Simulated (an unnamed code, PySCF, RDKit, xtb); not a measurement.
# Solving GeSiNCl, step by step

Given the formula GeSiNCl and nothing else, which arrangement of the atoms is the most stable in the gas at 298.15 K, and what are its properties?

Plan: many cheap relaxations first (GFN2-xTB), then density-functional screening, relaxation at r2SCAN-D4/def2-SVP, vibrations and a final energy. The numbers are computed, not measured.

9 further runs of the same task are left out: 9 set aside as unsound or not needed.

### 1 Possible bonding patterns

All bonding patterns within simple valence rules are listed by program: one Lewis structure each, at most two rings and one unusual centre or charged pair. O–O, O–halogen and N–halogen bonds and N–N–N chains are not drawn. That gives 6 candidates.

| label | SMILES | spin |
| --- | --- | --- |
| c160 | N#[Si][Ge][Cl] | singlet |
| c409 | N#[Si][Ge][Cl] | triplet |
| c544 | Cl[Si]1=[Ge]=[N]1 | singlet |
| c562 | [Cl][Ge]1=[Si]=[N]1 | singlet |
| c852 | [N]#[Ge][Si]Cl | singlet |
| c972 | [N]#[Ge][Si]Cl | triplet |

Candidates are built by distance geometry, with a force field where one applies, in up to four conformers (letters a to d). 4 starts with atoms placed at random are added, to find patterns that the rules miss.

### 2 Search with GFN2-xTB

All 12 starts are relaxed the same way. One of them, c544a (enumerated, embedded by distance geometry and UFF), in full:

Contents of start.xyz:

```xyz
4
c544a
Cl    -1.033884    -3.588838    -0.498952
Ge     2.706099    -1.655927    -0.052860
N      1.323503    -0.647722    -0.414528
Si     0.635439    -2.289984    -0.354822
```

The run is started by

```console
$ xtb start.xyz --gfn 2 --opt
```

Standard output, cut to the lines that bear on the results:

```text
* xtb version 6.7.1
[...]
          :  # basis functions                  34          :
[...]
          :  # electrons                        20          :
[...]
          :  Hamiltonian                  GFN2-xTB          :
[...]
          :  net charge                          0          :
          :  unpaired electrons                  0          :
[...]
   *** convergence criteria satisfied after 21 iterations ***
[...]
   *** GEOMETRY OPTIMIZATION CONVERGED AFTER 21 ITERATIONS ***
[...]
   *** convergence criteria satisfied after 3 iterations ***
[...]
         ::                     SUMMARY                     ::
         :::::::::::::::::::::::::::::::::::::::::::::::::::::
         :: total energy             -11.180422391182 Eh    ::
         :: gradient norm              0.000419360988 Eh/a0 ::
         :: HOMO-LUMO gap              2.196964214948 eV    ::
         ::.................................................::
         :: SCC energy               -11.229414201230 Eh    ::
         :: -> isotropic ES            0.015291922733 Eh    ::
         :: -> anisotropic ES          0.001777474911 Eh    ::
         :: -> anisotropic XC         -0.005852469755 Eh    ::
         :: -> dispersion             -0.003995426496 Eh    ::
         :: repulsion energy           0.048991810048 Eh    ::
         :: add. restraining           0.000000000000 Eh    ::
         :: total charge              -0.000000000000 e     ::
         :::::::::::::::::::::::::::::::::::::::::::::::::::::
[...]
        10        2.0000           -0.3367402              -9.1632 (HOMO)
        11                         -0.2560032              -6.9662 (LUMO)
[...]
     #   Z          covCN         q      C6AA      α(0)
     1  17          0.802    -0.343   110.098    16.051
     2  32          0.865     0.279   280.537    35.827
     3   7          1.658    -0.376    30.422     8.140
     4  14          1.650     0.441   183.444    28.803
[...]
     #   Z sym  total        # sym  WBO       # sym  WBO       # sym  WBO
 ---------------------------------------------------------------------------
     1  17      1.105 --     4      1.036
     2  32      2.458 --     3      2.217     4      0.203
     3   7      3.467 --     2      2.217     4      1.220
     4  14      2.459 --     3      1.220     1      1.036     2      0.203
 ---------------------------------------------------------------------------
[...]
molecular dipole:
                 x           y           z       tot (Debye)
 q only:        1.617       0.082       0.285
   full:        1.368       1.261       0.097       4.735
molecular quadrupole (traceless):
[...]
          | TOTAL ENERGY              -11.180422391182 Eh   |
          | GRADIENT NORM               0.000419360988 Eh/α |
          | HOMO-LUMO GAP               2.196964214948 eV   |
           -------------------------------------------------
[...]
```

### 3 Distinct minima at GFN2-xTB

12 of the 12 relaxations converged; 6 ended on a minimum already found. 6 distinct structures remain:

| label | start | SMILES after | spin | energy (kcal/mol) | note |
| --- | --- | --- | --- | --- | --- |
| c159 | random and drawn | [Si][N][Ge][Cl] ‡ | singlet | 0.0 |  |
| c544a | drawn | [Cl][Si][N][Ge] ‡ | singlet | 16.7 | bonds changed |
| c160a | drawn | N#[Si][Ge][Cl] | singlet | 34.6 |  |
| c409b | drawn | N#[Si][Ge][Cl] | triplet | 73.3 |  |
| c673 | random and drawn | [N]#[Ge][Si]Cl | singlet | 78.4 |  |
| c972a | drawn | [N]#[Ge][Si]Cl | triplet | 107.1 |  |

‡ marks the bonded skeleton alone, with all bonds drawn single: no Lewis structure was assigned that passes a check against the bond lengths.

GFN2-xTB has no spin polarisation, so it can't rank spin states and is rough for open shells.

### 4 Second filter: single points

A choice of the minima (the low ones first, few conformers of a pattern, up to a cap) and the lowest that fell apart get a single point at r2SCAN-D4/def2-SVP on the tight-binding geometry, and one at HF/STO-3G for comparison. The lowest singlets are also tried as triplets at the same geometry (label ending in t). The first, c159:

Contents of input.yaml:

```yaml
crystal:
  periodic: [false, false, false]
  atoms:
    - {symbol: Cl, position_ang: [0.221325, 0.783975, 1.588861]}
    - {symbol: Ge, position_ang: [-0.547432, 0.917877, -0.490101]}
    - {symbol: N, position_ang: [-0.071848, -0.709432, -1.071321]}
    - {symbol: Si, position_ang: [0.477775, -2.207150, -1.277459]}
basis:
  gaussian:
    orbitals: def2-SVP
hamiltonian:
  xc: {name: r2SCAN}
  dispersion: d4
scf:
  lower_state_search: "off"
output: {orbitals: {seedname: orbitals}}
```

The run is started by

```console
$ dft run input.yaml --threads 2 --pin off --max-ram 4350MiB --events-out events.jsonl --progress --plain --runs-dir runs
```

Standard output, cut to the lines that bear on the results:

```text
Warning: RAYON_NUM_THREADS=2 ignored (pool sized by the plan → 2); use --threads N
Functional definition: r2SCAN
  name "r2SCAN"
[...]
914 factors; their error is unknown
[...]
mean field -78392.09638893 eV, -2880.8564062219 hartree, gradient 2.2e-6 eV, S^2 0.000000; 0 other end points of the search recorded, 0 dependent functions left out
reference -78392.09639730 eV, -2880.8564065294 hartree; 35, 35 occupied and 47, 47 virtual orbitals, 914 factors
Total energy: -78392.13246044 eV, -2880.8577318253 hartree
Checks for a lower state left out: stability, starts, cluster_reference, orbital_swaps, neighbouring_geometries, increment
```

Run time: 1.6 s. Hardware: 2 threads of Arm Neoverse V2, shared host.

Relative energies in kcal/mol, each column from its lowest structure that stays in one piece:

| label | SMILES | spin | GFN2-xTB | HF/STO-3G | r2SCAN-D4/def2-SVP |
| --- | --- | --- | --- | --- | --- |
| c159 | [Si][N][Ge][Cl] ‡ | singlet | 0.0 | 8.1 | 0.0 |
| c544a | [Cl][Si][N][Ge] ‡ | singlet | 16.7 | 0.0 | 1.2 |
| c544at | [Cl][Si][N][Ge] ‡ | triplet | – | – | 42.6 |
| c159t | [Si][N][Ge][Cl] ‡ | triplet | – | – | 51.7 |
| c160a | N#[Si][Ge][Cl] | singlet | 34.6 | 112.0 | 68.8 |
| c409b | N#[Si][Ge][Cl] | triplet | 73.3 | 92.3 | 92.6 |

‡ marks the bonded skeleton alone, with all bonds drawn single: no Lewis structure was assigned that passes a check against the bond lengths.

### 5 Third filter: density-functional geometries

3 candidates are relaxed at r2SCAN-D4/def2-SVP (chosen among the lowest in one piece, with other spins of them). The first, c159:

Contents of input.yaml:

```yaml
crystal:
  periodic: [false, false, false]
  atoms:
    - {symbol: Cl, position_ang: [0.221325, 0.783975, 1.588861]}
    - {symbol: Ge, position_ang: [-0.547432, 0.917877, -0.490101]}
    - {symbol: "N", position_ang: [-0.071848, -0.709432, -1.071321]}
    - {symbol: Si, position_ang: [0.477775, -2.207150, -1.277459]}
basis:
  gaussian:
    orbitals: def2-SVP
hamiltonian:
  xc: r2scan
  dispersion: d4
scf:
  lower_state_search: "off"
relax:
  f_tol: 0.003
```

The run is started by

```console
$ dft run input.yaml --threads 2 --pin off --max-ram 4350MiB --events-out events.jsonl --progress --plain --runs-dir runs
```

Standard output, cut to the lines that bear on the results:

```text
Warning: RAYON_NUM_THREADS=2 ignored (pool sized by the plan → 2); use --threads N
[...]
Functional definition: r2SCAN
  name "r2SCAN"
[...]
914 factors; their error is unknown
[...]
mean field -78392.09638893 eV, -2880.8564062216 hartree, gradient 3.4e-6 eV, S^2 0.000000; 0 other end points of the search recorded, 0 dependent functions left out
[...]
reference -78392.09639729 eV, -2880.8564065291 hartree; 35, 35 occupied and 47, 47 virtual orbitals, 914 factors
relax step   1: F+E_penalty+E_count = -78392.13245207 eV  Δ(F+E_penalty+E_count) = +0.000e0 eV  max|allowed force component| = 1.513e0 eV/Å  Δτ_max = 0.0000 Å  (17 SCF iters, accepted)
[...]
relax step   7: F+E_penalty+E_count = -78392.19676114 eV  Δ(F+E_penalty+E_count) = -1.341e-4 eV  max|allowed force component| = 6.563e-3 eV/Å  Δτ_max = 0.0062 Å  (21 SCF iters, accepted)
[...]
relax step   8: F+E_penalty+E_count = -78392.19676912 eV  Δ(F+E_penalty+E_count) = -7.977e-6 eV  max|allowed force component| = 2.647e-3 eV/Å  Δτ_max = 0.0023 Å  (22 SCF iters, accepted)
Total energy: -78392.19677740 eV, -2880.8600954300 hartree
Atom 0 at     0.173074     0.934613     1.629395 Å, force    -0.000582     0.000604    -0.001024 eV/Å
Atom 1 at    -0.530032     0.885249    -0.477819 Å, force     0.001634    -0.002647     0.001092 eV/Å
Atom 2 at     0.019333    -0.801122    -0.916441 Å, force    -0.001095     0.001702     0.000016 eV/Å
Atom 3 at     0.417446    -2.233470    -1.485155 Å, force     0.000043     0.000341    -0.000084 eV/Å
Dipole moment:    -0.040085    -0.307419    -0.487619 e Å
Checks for a lower state left out: stability, starts, cluster_reference, orbital_swaps, neighbouring_geometries, increment
```

It took 15 s on 2 threads of Arm Neoverse V2, shared host.

Energy change by step (eV): 0.0000, -0.0253, -0.0395, -0.0593, -0.0517, -0.0642, -0.0643, -0.0643.

After the run. Bond lengths: Cl1–Ge2 2.222 Å, Ge2–N3 1.827 Å, N3–Si4 1.592 Å. Angles: Cl1–Ge2–N3 98.8°, Ge2–N3–Si4 172.6°.

### 6 The relaxed candidates

| label | spin | r2SCAN-D4/def2-SVP (kcal/mol) | r2SCAN-D4/def2-SVP, relaxed (kcal/mol) | time |
| --- | --- | --- | --- | --- |
| c159 | singlet | 0.0 | 0.0 | 15 s |
| c544a | singlet | 1.2 | 1.7 | 11 s |
| c544at | triplet | 42.6 | 34.2 | 66 s |

c159: Bond lengths: Cl1–Ge2 2.222 Å, Ge2–N3 1.827 Å, N3–Si4 1.592 Å. Angles: Cl1–Ge2–N3 98.8°, Ge2–N3–Si4 172.6°.

c544a: Bond lengths: Ge2–N3 1.684 Å, Cl1–Si4 2.129 Å, N3–Si4 1.716 Å. Angles: Ge2–N3–Si4 168.9°, Cl1–Si4–N3 101.2°.

c544at: Bond lengths: Ge2–N3 1.727 Å, Cl1–Si4 2.080 Å, N3–Si4 1.643 Å. Angles: Ge2–N3–Si4 175.7°, Cl1–Si4–N3 123.1°.

### 7 Vibrations and thermal terms

The lowest few in one piece go on as finalists. Harmonic vibrations at r2SCAN-D4/def2-SVP test each finalist and give the zero-point energy and the thermal terms. The first, c159:

Contents of input.yaml:

```yaml
crystal:
  periodic: [false, false, false]
  atoms:
    - {symbol: Cl, position_ang: [0.173074, 0.934613, 1.629395]}
    - {symbol: Ge, position_ang: [-0.530032, 0.885249, -0.477819]}
    - {symbol: "N", position_ang: [0.019333, -0.801122, -0.916441]}
    - {symbol: Si, position_ang: [0.417446, -2.233470, -1.485155]}
basis:
  gaussian: {orbitals: def2-SVP}
hamiltonian: {xc: {name: r2SCAN}, dispersion: d4}
scf: {lower_state_search: "off"}
phonons: {}
```

The run is started by

```console
$ dft run input.yaml --threads 2 --pin off --max-ram 4350MiB --events-out events.jsonl --progress --plain --runs-dir runs
```

Standard output, cut to the lines that bear on the results:

```text
Warning: RAYON_NUM_THREADS=2 ignored (pool sized by the plan → 2); use --threads N
Functional definition: r2SCAN
  name "r2SCAN"
[...]
914 factors; their error is unknown
[...]
mean field -78392.16139951 eV, -2880.8587953164 hartree, gradient 7.1e-7 eV, S^2 0.000000; 0 other end points of the search recorded, 0 dependent functions left out
[...]
reference -78392.16140781 eV, -2880.8587956214 hartree; 35, 35 occupied and 47, 47 virtual orbitals, 914 factors
[...]
914 factors; their error is unknown
mean field -78392.16139357 eV, -2880.8587950984 hartree, gradient 2.5e-6 eV, S^2 0.000000; 0 other end points of the search recorded, 0 dependent functions left out
[...]
reference -78392.16140187 eV, -2880.8587954034 hartree; 35, 35 occupied and 47, 47 virtual orbitals, 914 factors
[...]
914 factors; their error is unknown
[...]
914 factors; their error is unknown
mean field -78392.16138661 eV, -2880.8587948424 hartree, gradient 2.0e-6 eV, S^2 0.000000; 0 other end points of the search recorded, 0 dependent functions left out
[...]
reference -78392.16139491 eV, -2880.8587951474 hartree; 35, 35 occupied and 47, 47 virtual orbitals, 914 factors
Total energy: -78392.19680409 eV, -2880.8600964109 hartree
Atom 0 at     0.173074     0.934613     1.629395 Å, force    -0.000644     0.001126    -0.000574 eV/Å
Atom 1 at    -0.530032     0.885249    -0.477819 Å, force     0.001687    -0.003085     0.000716 eV/Å
Atom 2 at     0.019333    -0.801122    -0.916441 Å, force    -0.000758     0.001285     0.000498 eV/Å
Atom 3 at     0.417446    -2.233470    -1.485155 Å, force    -0.000286     0.000674    -0.000640 eV/Å
Dipole moment:    -0.040084    -0.307419    -0.487618 e Å
Vibrations: 76.10 121.17 263.71 378.81 437.92 1290.84 cm⁻¹, zero-point energy 0.159230 eV
Checks for a lower state left out: stability, starts, cluster_reference, orbital_swaps, neighbouring_geometries, increment
```

It took 37 s on 2 threads of Arm Neoverse V2, shared host.

### 8 Thermal terms of the finalists

At 298.15 K and 1 atm, ideal gas, rigid rotor and harmonic oscillator:

| label | SMILES | spin | point group | lowest mode (cm⁻¹) | zero-point (kcal/mol) | G − E (kcal/mol) |
| --- | --- | --- | --- | --- | --- | --- |
| c159 | [Si][N][Ge][Cl] ‡ | singlet | Cs | 76 | 3.7 | -16.0 |
| c544a | [Cl][Si][N][Ge] ‡ | singlet | Cs | 76 | 3.8 | -15.9 |
| c544at | Cl[Si][N][Ge] | triplet | Cs | 72 | 3.7 | -16.4 |

‡ marks the bonded skeleton alone, with all bonds drawn single: no Lewis structure was assigned that passes a check against the bond lengths.

### 9 The final energy

Single points at CCSD(T)/def2-TZVPP on the refined geometries decide the order.

c159, CCSD(T)/def2-TZVPP:

Contents of input.yaml:

```yaml
basis:
  gaussian:
    orbitals: def2-TZVPP
crystal:
  periodic: [false, false, false]
  atoms:
    - {symbol: Cl, position_ang: [0.173074, 0.934613, 1.629395]}
    - {symbol: Ge, position_ang: [-0.530032, 0.885249, -0.477819]}
    - {symbol: N, position_ang: [0.019333, -0.801122, -0.916441]}
    - {symbol: Si, position_ang: [0.417446, -2.233470, -1.485155]}
correlation:
  method: ccsd_t
  frozen_orbitals: {Si: 5, "N": 1, Ge: 9, Cl: 5}
```

The run is started by

```console
$ dft run input.yaml --threads 2 --pin off --max-ram 4350MiB --events-out events.jsonl --progress --plain --runs-dir runs
```

Standard output, cut to the lines that bear on the results:

```text
Warning: RAYON_NUM_THREADS=2 ignored (pool sized by the plan → 2); use --threads N
Functional definition: HF
  name "HF"
[...]
1023 factors; integrals over basis functions are off by at most 8.9e-4 eV
[...]
mean field -78323.59522259 eV, -2878.3390347905 hartree, gradient 2.5e-6 eV, S^2 0.000000; 0 other end points of the search recorded, 0 dependent functions left out
20 core orbitals not correlated: weight in the atoms' cores, before any rotation towards them, 1.000 or more for the frozen orbitals, at most 0.000 for the correlated occupied ones
reference -78323.59522259 eV, -2878.3390347905 hartree; 15, 15 occupied and 128, 128 virtual orbitals, 1023 factors
second order -19.21110876 eV of doubles, -0.00000000 eV of singles
cycle   1  -18.88799709 eV  change    3.2e-1 eV  update   1.4e-1
[...]
cycle  10  -19.67859213 eV  change    8.2e-6 eV  update   3.0e-5
perturbative correction -1.03232875 eV, -0.0379373819 hartree
Total energy: -78344.30614347 eV, -2879.1001470947 hartree
```

Run time: 43 s. Hardware: 2 threads of Arm Neoverse V2, shared host; peak memory 1.1 GiB.

### 10 c544a at CCSD(T)/def2-TZVPP

Contents of input.yaml:

```yaml
crystal:
  periodic: [false, false, false]
  atoms:
    - symbol: Cl
      position_ang: [-1.232043, -2.781074, -0.632840]
    - symbol: Ge
      position_ang: [2.536517, -0.382995, -0.233678]
    - symbol: N
      position_ang: [1.535107, -1.736372, -0.252886]
    - symbol: Si
      position_ang: [0.791575, -3.282030, -0.201758]
basis:
  gaussian: {orbitals: def2-TZVPP}
correlation: {method: ccsd_t, frozen_orbitals: {Si: 5, "N": 1, Ge: 9, Cl: 5}}
```

The run is started by

```console
$ dft run input.yaml --threads 2 --pin off --max-ram 4350MiB --events-out events.jsonl --progress --plain --runs-dir runs
```

Standard output, cut to the lines that bear on the results:

```text
Warning: RAYON_NUM_THREADS=2 ignored (pool sized by the plan → 2); use --threads N
Functional definition: HF
  name "HF"
[...]
1027 factors; integrals over basis functions are off by at most 1.0e-3 eV
[...]
mean field -78323.40910055 eV, -2878.3321949317 hartree, gradient 1.5e-6 eV, S^2 0.000000; 3 other end points of the search recorded, 0 dependent functions left out; unrestricted orbitals would lower it
20 core orbitals not correlated: weight in the atoms' cores, before any rotation towards them, 1.000 or more for the frozen orbitals, at most 0.000 for the correlated occupied ones
reference -78323.40910055 eV, -2878.3321949317 hartree; 15, 15 occupied and 128, 128 virtual orbitals, 1027 factors
second order -19.35187676 eV of doubles, -0.00000000 eV of singles
cycle   1  -18.93020334 eV  change    4.2e-1 eV  update   1.5e-1
[...]
cycle  12  -19.75988736 eV  change   -2.9e-5 eV  update   1.2e-5
perturbative correction -1.05846146 eV, -0.0388977413 hartree
Total energy: -78344.22744937 eV, -2879.0972551396 hartree
```

Wall time 49 s (2 threads of Arm Neoverse V2, shared host); peak memory 1.2 GiB.

For c544a the log finds that unrestricted Hartree-Fock orbitals lie lower, a sign to watch the closed-shell reference there.

### 11 Free energies and the winner

Energies in kcal/mol from c159; G adds the thermal terms to the CCSD(T)/def2-TZVPP energy. The columns left of the relaxed level are at the tight-binding geometries.

| label | SMILES | spin | r2SCAN-D4/def2-SVP | r2SCAN-D4/def2-SVP, relaxed | HF/def2-TZVPP | MP2/def2-TZVPP | CCSD(T)/def2-TZVPP | G | share at equilibrium | T1 |
| --- | --- | --- | --- | --- | --- | --- | --- | --- | --- | --- |
| c159 | [Si][N][Ge][Cl] ‡ | singlet | 0.0 | 0.0 | 0.0 | 0.0 | 0.0 | 0.0 | 96.3 % | 0.017 |
| c544a | [Cl][Si][N][Ge] ‡ | singlet | 1.2 | 1.7 | 4.3 | 1.0 | 1.8 | 1.9 | 3.7 % | 0.019 |
| c544at | Cl[Si][N][Ge] | triplet | 42.6 | 34.2 | 31.7 | 55.3 | 46.3 | 45.9 | < 0.1 % | 0.036 |

‡ marks the bonded skeleton alone, with all bonds drawn single: no Lewis structure was assigned that passes a check against the bond lengths.

Lowest found: c159, `[Si][N][Ge][Cl]` ‡, a singlet of point group Cs. Bond lengths: Cl1–Ge2 2.222 Å, Ge2–N3 1.827 Å, N3–Si4 1.592 Å. Angles: Cl1–Ge2–N3 98.8°, Ge2–N3–Si4 172.6°.

```xyz
4

Cl    0.1731    0.9346    1.6294
Ge   -0.5300    0.8852   -0.4778
N     0.0193   -0.8011   -0.9164
Si    0.4174   -2.2335   -1.4852
```

‡ marks the bonded skeleton alone, with all bonds drawn single: no Lewis structure was assigned that passes a check against the bond lengths.

### 12 Density, orbitals and dipole (PBE0/def2-TZVPD)

Contents of input.yaml:

```yaml
crystal:
  periodic: [false, false, false]
  atoms:
    - {symbol: Cl, position_ang: [0.173074, 0.934613, 1.629395]}
    - {symbol: Ge, position_ang: [-0.530032, 0.885249, -0.477819]}
    - {symbol: "N", position_ang: [0.019333, -0.801122, -0.916441]}
    - {symbol: Si, position_ang: [0.417446, -2.233470, -1.485155]}
basis:
  gaussian:
    orbitals: def2-TZVPD
hamiltonian:
  xc: pbe0
output: {forces: true, orbitals: {seedname: orbitals}}
```

The run is started by

```console
$ dft run input.yaml --threads 2 --pin off --max-ram 4350MiB --events-out events.jsonl --progress --plain --runs-dir runs
```

Standard output, cut to the lines that bear on the results:

```text
Warning: RAYON_NUM_THREADS=2 ignored (pool sized by the plan → 2); use --threads N
Functional definition: PBE0
  name "PBE0"
[...]
1209 factors; their error is unknown
[...]
mean field -78394.33680899 eV, -2880.9387401404 hartree, gradient 1.3e-5 eV, S^2 0.000000; 0 other end points of the search recorded, 0 dependent functions left out
[...]
reference -78394.33684581 eV, -2880.9387414935 hartree; 35, 35 occupied and 145, 145 virtual orbitals, 1209 factors
Total energy: -78394.33684581 eV, -2880.9387414935 hartree
Atom 0 at     0.173074     0.934613     1.629395 Å, force    -0.033644     0.007476    -0.088988 eV/Å
Atom 1 at    -0.530032     0.885249    -0.477819 Å, force     0.085716    -0.159968     0.055957 eV/Å
Atom 2 at     0.019333    -0.801122    -0.916441 Å, force     0.176554    -0.662836    -0.284437 eV/Å
Atom 3 at     0.417446    -2.233470    -1.485155 Å, force    -0.228626     0.815328     0.317468 eV/Å
Dipole moment:    -0.029235    -0.413469    -0.584024 e Å
```

Wall time 6.9 s (2 threads of Arm Neoverse V2, shared host); peak memory 0.52 GiB.

(Part 1 of 2 ends here.)
